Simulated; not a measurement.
# LuGe2: from a guess to a relaxed structure, part 2 of 2

The task: take a trial cell of LuGe2 to zero force and stress.

DFT PBE, scalar-relativistic, plane waves, PAW.

## (4) Final relaxation

The end of the coarse run is made exact in the group found at a tolerance of 0.06 Å and reduced to its primitive cell.

input.yaml

```yaml
crystal:
  lattice:
    - [4.3672089773, 0.0, 0.0]
    - [-2.1836044886, 3.782113918, 0.0]
    - [0.0, 0.0, 3.8336504628]
  atoms:
    - { symbol: Lu, position: [0.0, 0.0, 0.0] }
    - { symbol: Ge, position: [0.3333333333, 0.6666666667, 0.5] }
    - { symbol: Ge, position: [0.6666666667, 0.3333333333, 0.5] }
basis:
  ecutwfc: 420
kpoints:
  mp_grid: { grid: [12, 12, 12] }
hamiltonian:
  xc: pbe
scf:
  occupations: { method: gaussian, width: 0.1 }
output:
  forces: true
  stress: true
  eigenvalues: true
  write_density: true
  write_potential: true
  elf: true
  volumetric_format: npy
relax:
  adjacent_minimum: "off"
  f_tol: 0.01
  max_steps: 80
  cell: { stress_tol: 0.05 }
```

Launch:

```bash
dft run input.yaml --threads 1 --pin off --max-ram 2048MiB --backend cpu --events-out ev --progress --plain --runs-dir out
```

Standard output, shortened:

```text
Warning: RAYON_NUM_THREADS=1 ignored (pool sized by the plan → 1); use --threads N
[...]
Pseudopotentials: kind: paw
Pseudopotential: Lu, paw, valence charge 25, recommended cutoff 420 eV (normal), Lu.paw
Pseudopotential: Ge, paw, valence charge 14, recommended cutoff 420 eV (normal), Ge.paw
Functional definition: PBE
[...]
Crystal: 3 atoms, lattice volume = 63.321 Å³
Basis set: ecut = 420 eV, 1243 PW (Γ), exchange–correlation on 60×60×54 points (8 copies of the dense FFT grid, shifted against one another)
Bands: 32, of which v1, the nominal top of the filled ones, is band 27 counted from 1 (26 counted from 0)
Symmetry: 24 space group operations
Space group: P6/mmm (ITA 191), of the structure as read, at distance tolerance 4.0e-5 Å
k-points: 133 of 1728
[...]
SCF iter   1: F=—  HF=-23323.401833 eV  |F-HF|=—  |Δ(HF+E_count)|=         —  Δρ=1.83e-3  dr2=1.99e-3  ethr=1.77e-3  ⟨swp⟩=5.3  Hψ=18088  notcnv=0
[...]
  atom   2  Ge    -0.00000000    -0.00000000    -0.00000000
  atom   3  Ge     0.00000000     0.00000000     0.00000000
[...]
--- Stress (GPa, compression-positive) ---
       -0.002615       0.000000       0.000000
        0.000000      -0.002615      -0.000000
        0.000000      -0.000000      -0.023478
  P = ⅓ Tr σ = -0.0096 GPa (-0.096 kbar)
--- Band table (eV; the first three rows and the last of 133) ---
[...]
--- Relaxed structure (3 steps of the walk, 3 accepted, 1 SCFs on fresh bases) ---
  F+E_penalty+E_count = -23323.41239777 eV   max|allowed force component| = 2.714e-16 eV/Å   (the final SCF, on the basis selected at the relaxed cell)
  cell:  # Å, volume = 63.3883 Å³
    - [4.417803860603388, -2.920194744314657e-11, 0.0]
    - [-2.208901930276404, 3.825930372234102, 0.0]
    - [0.0, 0.0, 3.7502954490607303]
  atoms:
    - { symbol: Lu, position: [-6.564919179039294e-35, -1.7539817258744431e-34, 0.0] }
    - { symbol: Ge, position: [0.3333333333333333, 0.6666666666666667, 0.5000000000000001] }
    - { symbol: Ge, position: [0.6666666666666665, 0.3333333333333333, 0.5000000000000001] }
```

Wall time 88 s (1 thread of Intel Xeon Platinum 8259CL at 2.50GHz (Skylake/Cascade Lake), shared host); peak memory 0.58 GiB.

The steps of the relaxation:

```csv
step,energy from step 1 (eV/cell),largest force component (eV/Å),pressure (GPa),volume (Å³)
1,0.0000,0.0000,0.41,63.32
2,-0.0125,0.0000,0.65,62.73
3,-0.0138,0.0000,-0.01,63.39
4,-0.0139,0.0000,-0.01,63.39
```

Step 1 is the start. Step 4 repeats the geometry before it on a plane-wave basis chosen anew for that cell, so its energy need not be comparable with the rows above.

|  | before | after | change |
| --- | --- | --- | --- |
| a (Å) | 4.367 | 4.418 | +1.2 % |
| b (Å) | 4.367 | 4.418 | +1.2 % |
| c (Å) | 3.834 | 3.750 | -2.2 % |
| volume (Å³/atom) | 21.11 | 21.13 | +0.1 % |
| shortest distance (Å) | 2.521 | 2.551 | +1.2 % |
| space group (0.01 Å) | P6/mmm | P6/mmm | same |

Forces and stress were held to the start's 24 operations: a distortion of lower symmetry was not tested.

Density in a lattice plane of the grid's cell (edges 4.42 and 4.42 Å, at 0.500 of the third edge), which holds Ge.

Ten even steps from ' ' (0.10 e/Å³) to '@' (42.71 e/Å³):
```
                                                
                                                
                                                
                                                
              ..::--::..                        
            ..++%%##--..                        
            --%%@@**::                          
          ..--++==::                            
            ......                              
                                                
                                ......          
                              ::==++--..        
                            ::**@@%%--          
                          ..--##%%++..          
                          ..::--::..            
                                                
                                                
                                                
                                                
                                                
```
Columns run along the first of these edges and rows up along the second, over one cell in 24 and 20 even steps from the bottom left corner. Atoms in the plane (fractional): Ge at (0.33, 0.67), Ge at (0.67, 0.33).

ELF in the same plane.

Ten even steps from '0' (0.02) to '9' (0.48):
```
455677899999999998766554
556789998888888998766555
667899887666788999776656
778998764334678998776666
789987520002578998777777
899875200002578998899988
998863000014789999999999
998752000146899999888899
998753223578999888778889
998776556789998765567789
998887788899987532235789
999888899999864100025789
999999999998741000036889
888999889987520000257899
777777789987520002578998
766667789987643346789987
665667799988766678899876
555566789988888889998765
445566789999999999877655
445567789999999998776554
```
Columns run along the first of these edges and rows up along the second, over one cell in 24 and 20 even steps from the bottom left corner. Atoms in the plane (fractional): Ge at (0.33, 0.67), Ge at (0.67, 0.33).

Both are smooth fields of the valence electrons: close to the nuclei they are not physical.

The highest ELF values outside the cores: 0.60 beside Ge, off the lines to its neighbours, 1.3 Å from Ge; 0.48 on the Ge–Ge line, 1.3 Å from Ge.

## (5) A further run, with the input changed

input.yaml

```yaml
crystal:
  lattice:
    - [4.4178038606, 0.0, 0.0]
    - [-2.2089019303, 3.8259303722, 0.0]
    - [0.0, 0.0, 3.7502954491]
  atoms:
    - { symbol: Lu, position: [0.0, 0.0, 0.0] }
    - { symbol: Ge, position: [0.3333333333, 0.6666666667, 0.5] }
    - { symbol: Ge, position: [0.6666666667, 0.3333333333, 0.5] }
basis:
  ecutwfc: 420
kpoints:
  mp_grid: { grid: [12, 12, 12] }
hamiltonian:
  xc: pbe
  hubbard: { sites: [{ species: Lu, l: p, u_eff: 40.0 }] }
scf:
  occupations: { method: gaussian, width: 0.1 }
  max_iter: 75
output:
  forces: true
  eigenvalues: true
  stress: true
```

Launch:

```bash
dft run input.yaml --threads 1 --pin off --max-ram 2048MiB --backend cpu --events-out ev --progress --plain --runs-dir out
```

Standard output, shortened:

```text
Warning: RAYON_NUM_THREADS=1 ignored (pool sized by the plan → 1); use --threads N
Lu: projections on atomic orbitals take those of the free atom [Kr 4d10] 4f14 5s2 5p6 5d1 6s2, of charge +0.00 (hamiltonian.pseudopotentials.projection_atoms); the dataset's partial waves leave at most 5.1e-5 of an orbital's norm unspanned inside its sphere
Lu: the file doesn't list 6p, so it is added from the neutral free atom; the dataset's partial waves leave at most 5.9e-4 of an orbital's norm unspanned inside its sphere
Ge: projections on atomic orbitals take those of the free atom [Ar] 3d10 4s2 4p2, of charge +0.00 (hamiltonian.pseudopotentials.projection_atoms); the dataset's partial waves leave at most 1.2e-6 of an orbital's norm unspanned inside its sphere
[...]
[... 2 set-up lines as earlier in the session ...]
[...]
k-points: 133 of 1728
[...]
SCF iter   1: F=—  HF=-23314.621141 eV  |F-HF|=—  |Δ(HF+E_count)|=         —  Δρ=4.79e-2  dr2=2.17e0  ethr=3.10e-3  ⟨swp⟩=6.0  Hψ=17640  notcnv=0
[...]
SCF iter  10: F=-23314.122357 eV  HF=-23314.122357 eV  |F-HF|=2.49e-8  |Δ(HF+E_count)|=   2.14e-7  Δρ=8.06e-6  dr2=6.98e-8  ethr=1.89e-10  ⟨swp⟩=11.7  Hψ=31253  notcnv=0
[...]
SCF converged after 10 iterations
Free energy (F): -23314.122357 eV
[...]
E sigma→0 (E₀):  -23314.117883 eV
Entropy (-TS):   -0.008948 eV (-2.983 meV/atom)
Fermi energy:    13.680893 eV
[...]
--- Forces (eV/Å), atoms counted from 1 ---
  atom   1  Lu     0.00000000     0.00000000     0.00000000
  atom   2  Ge    -0.00000000     0.00000000    -0.00000000
  atom   3  Ge    -0.00000000    -0.00000000     0.00000000
[...]
--- Stress (GPa, compression-positive) ---
       -0.452760       0.000000       0.000000
        0.000000      -0.452760      -0.000000
        0.000000      -0.000000      18.069418
  P = ⅓ Tr σ = 5.7213 GPa (57.213 kbar)
--- Band table (eV; the first three rows and the last of 133) ---
[...]
Occupation matrices written to <dir>
```

It took 28 s on 1 thread of Intel Xeon Platinum 8259CL at 2.50GHz (Skylake/Cascade Lake), shared host; peak memory 0.74 GiB.

## (6) A look at that input

This run ends as converged, with warnings (filled band counts differ across k points). That alone doesn't make the input a sound one.

In the input, hamiltonian.hubbard.sites is [{species: Lu, l: p, u_eff: 40.0}]. The Hubbard parameter is far from any physical value.

To undo it: delete hamiltonian.hubbard.sites.

```
    run     ending                                        energy change  pressure (GPa)  gap (eV)  force (eV/Å)  cycles  time
 step 4  converged                                                    0             0.0      0.00          0.00       -  88 s
altered  converged  +3.10 eV/atom (U changed: no physical gain or loss)             5.7      0.00          0.00      10  28 s
```

Changing the Hubbard U moves the energy by +3.10 eV/atom, and the pressure goes from 0.0 to 5.7 GPa. The U term adds an energy of its own, so the shift says nothing about which run is better.

## (7) Outcome

The summary covers parts 1 to 2. Changes of volume or cell count from the first structure of part 1.

| quantity | value |
| --- | --- |
| symmetry at the end (tolerance 0.05 Å) | space group P6/mmm (No. 191) |
| conventional cell | a = 4.418 Å, b = 4.418 Å, c = 3.750 Å, α = 90.00°, β = 90.00°, γ = 120.00° |
| volume | 21.13 Å³/atom |
| energy over the elements | -0.34 eV/atom |
| gap on the mesh | none (metal) |

In words: The space group P6/mmm (No. 191) is kept, and the volume per atom grows by 17.8 % from the first guess. A negative formation energy is needed for stability but isn't enough; other structures and compounds were not set against it here. No finished test with a distortion of lower symmetry is shown, so the end may be a saddle point. The runs treat Lu without spin-orbit coupling.
